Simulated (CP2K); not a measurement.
**C2H8BClSi (SMILES C[SiH2]CBCl): GFN1-xTB**

Aim: the energy change on altering one bond length of C2H8BClSi at GFN1-xTB, from 2 runs. 

Program for the calculation: CP2K 2026.2.

2 further runs of the same task are left out: 1 that didn't finish, 1 set aside as unsound or not needed.

## (1) The structure to begin with

C2H8BClSi has 13 atoms, charge 0, and is taken as a singlet. As SMILES, `C[SiH2]CBCl`. Geometry: a rough force-field guess. This is one conformer, not always the lowest.

Bond lengths: C1–Si2 1.841 Å, Si2–C3 1.880 Å, C3–B4 1.527 Å, B4–Cl5 1.810 Å, C1–H6 1.086 Å, C1–H7 1.158 Å, C1–H8 1.073 Å, Si2–H9 1.474 Å, Si2–H10 1.488 Å, C3–H11 1.087 Å, C3–H12 1.156 Å, B4–H13 1.300 Å. Some angles: C1–Si2–C3 110.3°, Si2–C3–B4 111.8°, C3–B4–Cl5 125.5°, C1–Si2–H9 107.3°, C1–Si2–H10 110.5°, C3–Si2–H9 111.2°, C3–Si2–H10 110.5°, Si2–C1–H6 111.6°, Si2–C1–H7 106.8°, Si2–C1–H8 109.9°.

## (2) Energy and forces at GFN1-xTB

Contents of molecule.xyz:

```xyz
13

C     -1.019900    -1.088100     1.142700
Si     0.612700    -0.300100     0.822600
C      0.778300     0.143000    -0.997400
B     -0.128400     1.309900    -1.381100
Cl     0.429300     2.912900    -2.008600
H     -1.150000    -1.326200     2.194700
H     -1.827900    -0.294600     0.900600
H     -1.161900    -1.918300     0.478500
H      1.651000    -1.262200     1.232800
H      0.783800     0.910300     1.671600
H      0.597900    -0.754600    -1.583700
H      1.872000     0.487200    -1.144900
H     -1.416500     1.146000    -1.313000
```

Contents of mol.inp:

```
&global
   project_name mol
   run_type ENERGY_FORCE
   print_level MEDIUM
&end global

&force_eval
   method QUICKSTEP
   &dft
      charge 0
      multiplicity 1
      &qs
         method XTB
         eps_default 1.0E-10
         &xtb
            gfn_type 1
            check_atomic_charges F
         &end xtb
      &end qs
      &poisson
         periodic NONE
         poisson_solver ANALYTIC
      &end poisson
      &scf
         scf_guess ATOMIC
         eps_scf 1.0E-07
         max_scf 50
         &ot ON
            minimizer DIIS
            preconditioner FULL_ALL
         &end ot
         &outer_scf
            eps_scf 1.0E-07
            max_scf 5
         &end outer_scf
      &end scf
      &print
         &moments
            periodic F
            reference COM
            max_moment 1
         &end moments
         &mo_cubes
            nlumo 3
            nhomo -1
            write_cube F
         &end mo_cubes
         &hirshfeld OFF
         &end hirshfeld
      &end print
   &end dft
   &subsys
      &cell
         abc [angstrom] 11.7 12.8 12.2
         periodic NONE
      &end cell
      &topology
         coord_file_name molecule.xyz
         coord_file_format XYZ
         &center_coordinates
         &end center_coordinates
      &end topology
   &end subsys
   &print
      &forces ON
      &end forces
   &end print
&end force_eval
```

The run is started by

```sh
$ OMP_NUM_THREADS=1 cp2k.psmp mol.inp > mol.out
```

Standard output:

```text
CP2K| version string:                                       CP2K version 2026.2
 CP2K| Input file name                                                   mol.inp

 GLOBAL| Basis set file name                                           BASIS_SET
 GLOBAL| Potential file name                                           POTENTIAL
 GLOBAL| Coordinate file name                                       molecule.xyz
 GLOBAL| Method name                                                        CP2K
 GLOBAL| Project name                                                        mol
 GLOBAL| Run type                                                   ENERGY_FORCE
 GLOBAL| FFT library                                                       FFTW3
 GLOBAL| Diagonalization library                                       ScaLAPACK
 GLOBAL| Global print level                                               MEDIUM
 GLOBAL| Total number of message passing processes                             1
 GLOBAL| Number of threads for this process                                    1
 GLOBAL| CPU model name                                                  UNKNOWN

 CELL| Volume [angstrom^3]:                                          1827.072000
 CELL| Vector a [angstrom]:      11.700     0.000     0.000   |a| =    11.700000
 CELL| Vector b [angstrom]:       0.000    12.800     0.000   |b| =    12.800000
 CELL| Vector c [angstrom]:       0.000     0.000    12.200   |c| =    12.200000
 CELL| Angle (b,c), alpha [degree]:                                    90.000000
 CELL| Angle (a,c), beta  [degree]:                                    90.000000
 CELL| Angle (a,b), gamma [degree]:                                    90.000000
 CELL| Numerically orthorhombic:                                             YES
 CELL| Periodicity                                                          NONE

 GENERATE|  Preliminary Number of Bonds generated:                             0
 GENERATE|  Achieved consistency in connectivity generation.

 xTB| Parameter file                                             xTB1_parameters
 xTB| Basis expansion STO-NG                                                   6
 xTB| Basis expansion STO-NG for Hydrogen                                      4
 xTB| Repulsive pair potential accuracy                               0.1000E-09
 xTB| Repulsive enhancement factor                                      0.000000
 xTB| Halogen interaction potential                                            T
 xTB| Halogen interaction potential cutoff radius                         20.000
 xTB| Nonbonded interactions                                                   F
 xTB| vdW potential type:                                              DFTD3(BJ)
 xTB| D3 Dispersion: Parameter                                         dftd3.dat
 xTB| Huckel constants ks kp kd                        1.850     2.250     2.000
 xTB| Huckel constants ksp k2sh                                  2.080     2.850
 xTB| Mataga-Nishimoto exponent                                            2.000
 xTB| Repulsion potential exponent                                         1.500
 xTB| Coordination number scaling kcn(s) kcn(p) kc     0.006    -0.003    -0.005
 xTB| Electronegativity scaling                                           -0.007
 xTB| Halogen potential scaling kxr kx2                          1.300     0.440
 xTB| SCC mixer:                                                       AUTO
 xTB| tblite accuracy:                                                 1.000E+00
 xTB| tblite SCC mixer damping:                                            0.400
 xTB| tblite SCC mixer iterations:                                           250
 xTB| tblite SCC mixer memory:                                               250
 xTB| tblite SCC mixer solver:                                         GVD
 xTB| tblite SCC mixer omega0:                                         1.000E-02
 xTB| tblite SCC mixer min weight:                                     1.000E+00
 xTB| tblite SCC mixer max weight:                                     1.000E+05
 xTB| tblite SCC mixer weight factor:                                  1.000E-02

 vdW POTENTIAL|                                                   Pair Potential
 vdW POTENTIAL|          DFT-D3 (Version 3.1)
 vdW POTENTIAL|          Potential Form: S. Grimme et al, JCP 132: 154104 (2010)
 vdW POTENTIAL|          BJ Damping: S. Grimme et al, JCC 32: 1456 (2011)
 vdW POTENTIAL|          Cutoff Radius [Bohr]:                             15.00
 vdW POTENTIAL|          s6 Scaling Factor:                               1.0000
 vdW POTENTIAL|          a1 Damping Factor:                               0.6300
 vdW POTENTIAL|          s8 Scaling Factor:                               2.4000
 vdW POTENTIAL|          a2 Damping Factor:                               5.0000
 vdW POTENTIAL|          Cutoff for CN calculation:                   0.1000E-05

 ATOMIC KIND INFORMATION

  1. Atomic kind: C                                     Number of atoms:       2

     Orbital Basis Set                                             Carbon_STO-6G

       Number of orbital shell sets:                                           2
       Number of orbital shells:                                               2
       Number of primitive Cartesian functions:                               12
       Number of Cartesian basis functions:                                    4
       Number of spherical basis functions:                                    4
       Norm type:                                                              2

[... 127 lines left out ...]
 Number of orbital functions:                                                 46
 Number of independent orbital functions:                                     46

 SCF WAVEFUNCTION OPTIMIZATION

  ----------------------------------- OT ---------------------------------------
  Minimizer      : DIIS                : direct inversion
                                         in the iterative subspace
                                         using   7 DIIS vectors
                                         safer DIIS on
  Preconditioner : FULL_ALL            : diagonalization, state selective
  Precond_solver : DEFAULT
  stepsize       :    0.15000000                  energy_gap     :    0.08000000
  eps_taylor     :   0.10000E-15                  max_taylor     :             4
  ----------------------------------- OT ---------------------------------------

  Step     Update method      Time    Convergence         Total energy    Change
  ------------------------------------------------------------------------------
     1 OT DIIS     0.15E+00    0.0     0.02409572       -16.0469348152 -1.60E+01
     2 OT DIIS     0.15E+00    0.0     0.01522130       -16.0566332285 -9.70E-03
     3 OT DIIS     0.15E+00    0.0     0.00131246       -16.0645751333 -7.94E-03
[... 6 lines of this table left out ...]
    10 OT DIIS     0.15E+00    0.0     0.00000003       -16.0646466136 -1.84E-12

  *** SCF run converged in    10 steps ***

  Core Hamiltonian energy:                                    -16.21973675601446
  Repulsive potential energy:                                   0.15237698323749
  Electronic energy:                                            0.00659141747457
  DFTB3 3rd order energy:                                       0.00109917390634
  Dispersion energy:                                           -0.00497743216505
  Correction for halogen bonding:                               0.00000000000000

  Total energy:                                               -16.06464661356111

  outer SCF iter =    1 RMS gradient =   0.32E-07 energy =        -16.0646466136
  outer SCF loop converged in   1 iterations or   10 steps

 MULLIKEN POPULATION ANALYSIS

  # Atom   Element   Kind        Atomic population                    Net charge
       1     C          1                 4.194441                     -0.194441
       3     C          1                 4.219814                     -0.219814
       2     Si         2                 3.750194                      0.249806
[... 9 lines of this table left out ...]
      13     H          5                 1.103827                     -0.103827
 # Total charge                          30.000000                     -0.000000

 TB_DIPOLE| Dipole type                                             non-periodic
 TB_DIPOLE| Ref. Point [Bohr]      11.50115493      12.83438344      10.30683582
 TB_DIPOLE| Moment [a.u.]          -0.12591521      -0.81567355       0.27027232
 TB_DIPOLE| Moment [Debye]         -0.32004450      -2.07323516       0.68696365
 TB_DIPOLE| Derivative [a.u.]       0.00000000       0.00000000       0.00000000

 -------------------------------------------------------------------------------
 ----                             MULTIGRID INFO                            ----
 -------------------------------------------------------------------------------
 total grid count     :          5852              cutoff [a.u.]            1.00

 PW_GRID| Information for grid number                                          2
 PW_GRID| Cutoff [a.u.]                                                      1.0
 PW_GRID| spherical cutoff:                                                   NO
 PW_GRID|   Bounds   1             -4       4                Points:           9
 PW_GRID|   Bounds   2             -6       5                Points:          12
 PW_GRID|   Bounds   3             -6       5                Points:          12
 PW_GRID| Volume element (a.u.^3)   9.514         Volume (a.u.^3)     12329.6932
 PW_GRID| Grid span                                                    FULLSPACE

 POISSON| Solver                                                        ANALYTIC
 POISSON| Periodicity                                                       NONE

  Eigenvalues of the occupied subspace spin            1
 ---------------------------------------------
      -0.89830303     -0.65608703     -0.62566773     -0.59196193
      -0.57021280     -0.53957925     -0.52823922     -0.52135402
      -0.50144689     -0.48607459     -0.47660600     -0.46733202
      -0.45534077     -0.44610664     -0.43736995
 Fermi Energy [eV] :  -11.901442

 ENERGY| Total FORCE_EVAL ( QS ) energy [hartree]            -16.064646613561194

 FORCES| Atomic forces [hartree/bohr]
 FORCES|   Atom     x               y               z               |f|
 FORCES|      1 -2.48082687E-02  3.68665474E-02 -4.18850895E-04   4.44383612E-02
 FORCES|      2  2.37704514E-02  8.30488500E-03  2.08808915E-02   3.27111159E-02
 FORCES|      3  4.21061870E-02  2.08589415E-02 -3.39944866E-03   4.71124471E-02
[... 10 lines of this table left out ...]
 FORCES| Sum    -2.08166817E-17  1.95156391E-16  6.73506390E-16
 FORCES| Total atomic force                                       7.01519927E-16

 MEMORY| Estimated peak process memory [MiB]                                 156

 -------------------------------------------------------------------------------
 ----                             MULTIGRID INFO                            ----
 -------------------------------------------------------------------------------
 total grid count     :         19049              cutoff [a.u.]            1.00

 -------------------------------------------------------------------------------
 -                                                                             -
 -                                T I M I N G                                  -
 -                                                                             -
 -------------------------------------------------------------------------------
 SUBROUTINE                       CALLS  ASD         SELF TIME        TOTAL TIME
                                MAXIMUM       AVERAGE  MAXIMUM  AVERAGE  MAXIMUM
 CP2K                                 1  1.0    0.004    0.004    0.208    0.208
 qs_forces                            1  2.0    0.000    0.000    0.119    0.119
 qs_energies                          1  3.0    0.000    0.000    0.116    0.116
 scf_env_do_scf                       1  4.0    0.000    0.000    0.100    0.100
 scf_env_do_scf_inner_loop           10  5.0    0.001    0.001    0.094    0.094
 qs_scf_new_mos                      10  6.0    0.000    0.000    0.086    0.086
 qs_scf_loop_do_ot                   10  7.0    0.000    0.000    0.086    0.086
 qs_init_subsys                       1  2.0    0.002    0.002    0.083    0.083
 ot_scf_mini                         10  8.0    0.000    0.000    0.082    0.082
 dbcsr_multiply_generic             262 11.1    0.005    0.005    0.082    0.082
 qs_dispersion_pairpot_init           1  3.0    0.074    0.074    0.074    0.074
 ot_mini                             10  9.0    0.000    0.000    0.059    0.059
 qs_ot_get_derivative                10 10.0    0.000    0.000    0.048    0.048
 qs_ot_get_derivative_taylor         10 11.0    0.000    0.000    0.037    0.037
 make_m2s                           524 12.1    0.002    0.002    0.032    0.032
 -------------------------------------------------------------------------------

 -------------------------------------------------------------------------------
```

It took 0.46 s on 1 thread of Arm Neoverse V1, shared host.

(Part 1 of 2 ends here.)
